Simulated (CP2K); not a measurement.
# revPBE-D3(BJ)/TZV2P-MOLOPT-PBE-GTH (core potential) run of GeClF (SMILES [F][Ge][Cl])

Aim: the vertical ionisation energy of GeClF at revPBE-D3(BJ)/TZV2P-MOLOPT-PBE-GTH (core potential), from 2 runs. 

The calculation is run with CP2K 2026.2.

1 further run of the same task is left out (set aside as unsound or not needed).

## 1. The structure to begin with

GeClF: 3 atoms, total charge 0, spin state singlet. As SMILES, `[F][Ge][Cl]`. The coordinates come from a PBE0-D4/def2-TZVP relaxation.

Bond lengths: F1–Ge2 1.748 Å, Ge2–Cl3 2.180 Å. Angles: F1–Ge2–Cl3 98.3°.

## 2. A single-point energy at revPBE-D3(BJ)/TZV2P-MOLOPT-PBE-GTH (core potential)

The input, qs.inp:

```
&GLOBAL
   PROJECT_NAME qs
   RUN_TYPE ENERGY
   PRINT_LEVEL MEDIUM
&END

&FORCE_EVAL
   METHOD Quickstep
   &DFT
      BASIS_SET_FILE_NAME BASIS_MOLOPT_UZH
      POTENTIAL_FILE_NAME POTENTIAL_UZH
      &QS
         METHOD GPW
         EPS_DEFAULT 1.0E-10
      &END
      &MGRID
         CUTOFF 400
         REL_CUTOFF 50
         NGRIDS 4
      &END
      &POISSON
         PERIODIC NONE
         POISSON_SOLVER MULTIPOLE
      &END
      &SCF
         SCF_GUESS ATOMIC
         EPS_SCF 1.0E-06
         MAX_SCF 150
         ADDED_MOS 5
         &DIAGONALIZATION
            ALGORITHM STANDARD
         &END
         &MIXING
            METHOD BROYDEN_MIXING
            ALPHA 0.3
            NBUFFER 8
         &END
      &END
      &XC
         &XC_FUNCTIONAL
            &PBE
               PARAMETRIZATION REVPBE
            &END
         &END
         &VDW_POTENTIAL
            POTENTIAL_TYPE PAIR_POTENTIAL
            &PAIR_POTENTIAL
               TYPE DFTD3(BJ)
               PARAMETER_FILE_NAME dftd3.dat
               REFERENCE_FUNCTIONAL revPBE
               R_CUTOFF 15
            &END
         &END
      &END
      &PRINT
         &MOMENTS
            PERIODIC F
            REFERENCE COM
            MAX_MOMENT 1
         &END
         &MO ON
            ENERGIES T
            OCCUPATION_NUMBERS T
            NDIGITS 6
            &EACH
               QS_SCF 0
            &END
            ADD_LAST NUMERIC
         &END
         &HIRSHFELD OFF
         &END
      &END
   &END
   &SUBSYS
      &CELL
         ABC 8.4 9.9 7.6
         PERIODIC NONE
      &END
      &COORD
         F      0.110400     1.418700     0.206200
         Ge    -0.762800     0.035600    -0.410300
         Cl     0.641600    -1.519100     0.191000
      &END
      &TOPOLOGY
         &CENTER_COORDINATES
         &END
      &END
      &KIND F
         BASIS_SET TZV2P-MOLOPT-PBE-GTH-q7
         POTENTIAL GTH-PBE-q7
      &END
      &KIND Ge
         BASIS_SET TZV2P-MOLOPT-PBE-GTH-q4
         POTENTIAL GTH-PBE-q4
      &END
      &KIND Cl
         BASIS_SET TZV2P-MOLOPT-PBE-GTH-q7
         POTENTIAL GTH-PBE-q7
      &END
   &END
&END
```

On the command line:

```console
OMP_NUM_THREADS=1 cp2k.psmp qs.inp > qs.out
```

The log of the run:

```text
CP2K| version string:                                       CP2K version 2026.2
[...]
 GLOBAL| Method name                                                        CP2K
[...]
 GLOBAL| Run type                                                         ENERGY
[...]
 DFT| Spin restricted Kohn-Sham (RKS) calculation                            RKS
 DFT| Multiplicity                                                             1
[...]
 DFT| Charge                                                                   0
[...]
 FUNCTIONAL| PBE:
[...]
 QS| Method:                                                                 GPW
[...]
 QS| Density cutoff [a.u.]:                                                200.0
[...]
 QS| Relative density cutoff [a.u.]:                                        25.0
[...]
                             - Atoms:                                          3
[...]
                             - Spherical basis functions:                     87
[...]
 Number of electrons:                                                         18
[...]
     1 NoMix/Diag. 0.30E+00    0.8     0.39253280       -43.1139327695 -4.31E+01
[...]
    21 Broy./Diag. 0.30E+00    0.9     0.00000016       -43.2460319527 -8.63E-07
  *** SCF run converged in    21 steps ***
[...]
  Overlap energy of the core charge distribution:               0.00000012283864
  Self energy of the core charge distribution:               -106.40646500939982
  Core Hamiltonian energy:                                     27.74988711509454
  Hartree energy:                                              44.15275571433240
  Exchange-correlation energy:                                 -8.73761284856628
  Dispersion energy:                                           -0.00459704704425
  Total energy:                                               -43.24603195274477
[...]
                     Mulliken Population Analysis
 #  Atom  Element  Kind  Atomic population                           Net charge
       1     F        1          7.486806                             -0.486806
       2     Ge       2          3.200207                              0.799793
       3     Cl       3          7.312987                             -0.312987
 # Total charge                             18.000000                 -0.000000
[...]
  Dipole moment [Debye]
    X= -0.1939584E+01 Y= -0.2232174E+00 Z= -0.1087918E+01  Total=      2.2350337
 ENERGY| Total FORCE_EVAL ( QS ) energy [hartree]            -43.246031952744765
[...]
```

Wall time 19 s (1 thread of Arm Neoverse V1, shared host); peak memory 0.96 GiB.

## 3. The doublet cation at the same level

The input, calc.inp:

```
&GLOBAL
    PROJECT calc
    RUN_TYPE ENERGY
    PRINT_LEVEL MEDIUM
&END

&FORCE_EVAL
    METHOD QUICKSTEP
    &DFT
        BASIS_SET_FILE_NAME BASIS_MOLOPT_UZH
        POTENTIAL_FILE_NAME POTENTIAL_UZH
        CHARGE 1
        MULTIPLICITY 2
        UNRESTRICTED_KOHN_SHAM T
        &QS
            METHOD GPW
            EPS_DEFAULT 1.0E-10
        &END
        &MGRID
            CUTOFF 400
            REL_CUTOFF 50
            NGRIDS 4
        &END
        &POISSON
            PERIODIC NONE
            POISSON_SOLVER MULTIPOLE
        &END
        &SCF
            SCF_GUESS ATOMIC
            EPS_SCF 1.0E-05
            MAX_SCF 40
            &OT ON
                MINIMIZER DIIS
                PRECONDITIONER FULL_ALL
            &END
            &OUTER_SCF
                EPS_SCF 1.0E-05
                MAX_SCF 2
            &END
        &END
        &XC
            &XC_FUNCTIONAL
                &PBE
                    PARAMETRIZATION REVPBE
                &END
            &END
            &VDW_POTENTIAL
                POTENTIAL_TYPE PAIR_POTENTIAL
                &PAIR_POTENTIAL
                    TYPE DFTD3(BJ)
                    PARAMETER_FILE_NAME dftd3.dat
                    REFERENCE_FUNCTIONAL revPBE
                    R_CUTOFF 15
                &END
            &END
        &END
        &PRINT
            &MOMENTS
                PERIODIC F
                REFERENCE COM
                MAX_MOMENT 1
            &END
            &MO_CUBES
                NLUMO 2
                NHOMO -1
                WRITE_CUBE F
            &END
            &HIRSHFELD OFF
            &END
        &END
    &END
    &SUBSYS
        &CELL
            ABC [angstrom] 8.4 9.9 7.6
            PERIODIC NONE
        &END
        &COORD
            F      4.371000     6.418900     4.108250
            Ge     3.497800     5.035800     3.491750
            Cl     4.902200     3.481100     4.093050
        &END
        &KIND F
            BASIS_SET TZV2P-MOLOPT-PBE-GTH-q7
            POTENTIAL GTH-PBE-q7
        &END
        &KIND Ge
            BASIS_SET TZV2P-MOLOPT-PBE-GTH-q4
            POTENTIAL GTH-PBE-q4
        &END
        &KIND Cl
            BASIS_SET TZV2P-MOLOPT-PBE-GTH-q7
            POTENTIAL GTH-PBE-q7
        &END
    &END
&END
```

On the command line:

```console
OMP_NUM_THREADS=1 cp2k.psmp -i calc.inp -o calc.out
```

The log of the run:

```text
CP2K| version string:                                       CP2K version 2026.2
[...]
 GLOBAL| Method name                                                        CP2K
[...]
 GLOBAL| Run type                                                         ENERGY
[...]
 DFT| Spin unrestricted (spin-polarized) Kohn-Sham calculation               UKS
 DFT| Multiplicity                                                             2
[...]
 DFT| Charge                                                                   1
[...]
 FUNCTIONAL| PBE:
[...]
 QS| Method:                                                                 GPW
[...]
 QS| Density cutoff [a.u.]:                                                200.0
[...]
 QS| Relative density cutoff [a.u.]:                                        25.0
[...]
                             - Atoms:                                          3
[...]
                             - Spherical basis functions:                     87
[...]
 Number of electrons:                                                          9
[...]
     1 OT DIIS     0.15E+00    1.3     0.11420354       -40.9362955229 -4.09E+01
[...]
     6 OT DIIS     0.15E+00    1.3     0.00000550       -42.8554318643 -2.22E-07
  *** SCF run converged in     6 steps ***
[...]
  Overlap energy of the core charge distribution:               0.00000012283864
  Self energy of the core charge distribution:               -106.40646500939982
  Core Hamiltonian energy:                                     27.34824751181260
  Hartree energy:                                              44.62358530275741
  Exchange-correlation energy:                                 -8.41620274528153
  Dispersion energy:                                           -0.00459704704425
  Total energy:                                               -42.85543186431695
[...]
                     Mulliken Population Analysis
 #  Atom  Element  Kind  Atomic population (alpha,beta) Net charge  Spin moment
       1     F        1         3.756307     3.598088    -0.354394     0.158219
       2     Ge       2         1.563105     1.157356     1.279539     0.405749
       3     Cl       3         3.680588     3.244557     0.074855     0.436031
 # Total charge and spin        9.000000     8.000000     1.000000     1.000000
[...]
  Dipole moment [Debye]
    X= -0.1975617E+01 Y= -0.1028553E+01 Z= -0.1192370E+01  Total=      2.5264066
[...]
 WARNING : did not converge in ot_eigensolver
 number of iterations          299  exceeded maximum
 current gradient / target gradient   4.0974799823733717E-005  /    1.0000000000000001E-005
[...]
 HOMO - LUMO gap [eV] :    0.724379
 ENERGY| Total FORCE_EVAL ( QS ) energy [hartree]            -42.855431864316948
[...]
```

Wall time 64 s (1 thread of Arm Neoverse V1, shared host); peak memory 0.71 GiB.

## 4. Summary of results

Level: revPBE-D3(BJ)/TZV2P-MOLOPT-PBE-GTH (core potential).

```
                                          quantity          value
                       singlet GeClF: total energy   -43.24603 Eh
                      singlet GeClF: dipole moment         2.24 D
                        singlet GeClF: HOMO energy       -7.26 eV
                        singlet GeClF: LUMO energy       -3.48 eV
                      singlet GeClF: HOMO–LUMO gap        3.78 eV
                  singlet GeClF: dispersion energy  -12.07 kJ/mol
                      doublet cation: total energy   -42.85543 Eh
doublet cation: HOMO energy (highest over α and β)      -14.69 eV
 doublet cation: LUMO energy (lowest over α and β)      -13.97 eV
                 doublet cation: dispersion energy  -12.07 kJ/mol
                              doublet cation: ⟨S²⟩          0.756
vertical ionisation energy (to the doublet cation)      10.629 eV
```

The vertical ionisation energy comes to 10.63 eV (1026 kJ/mol). The negative HOMO energy of the first species, 7.26 eV, lies 3.37 eV below that difference.
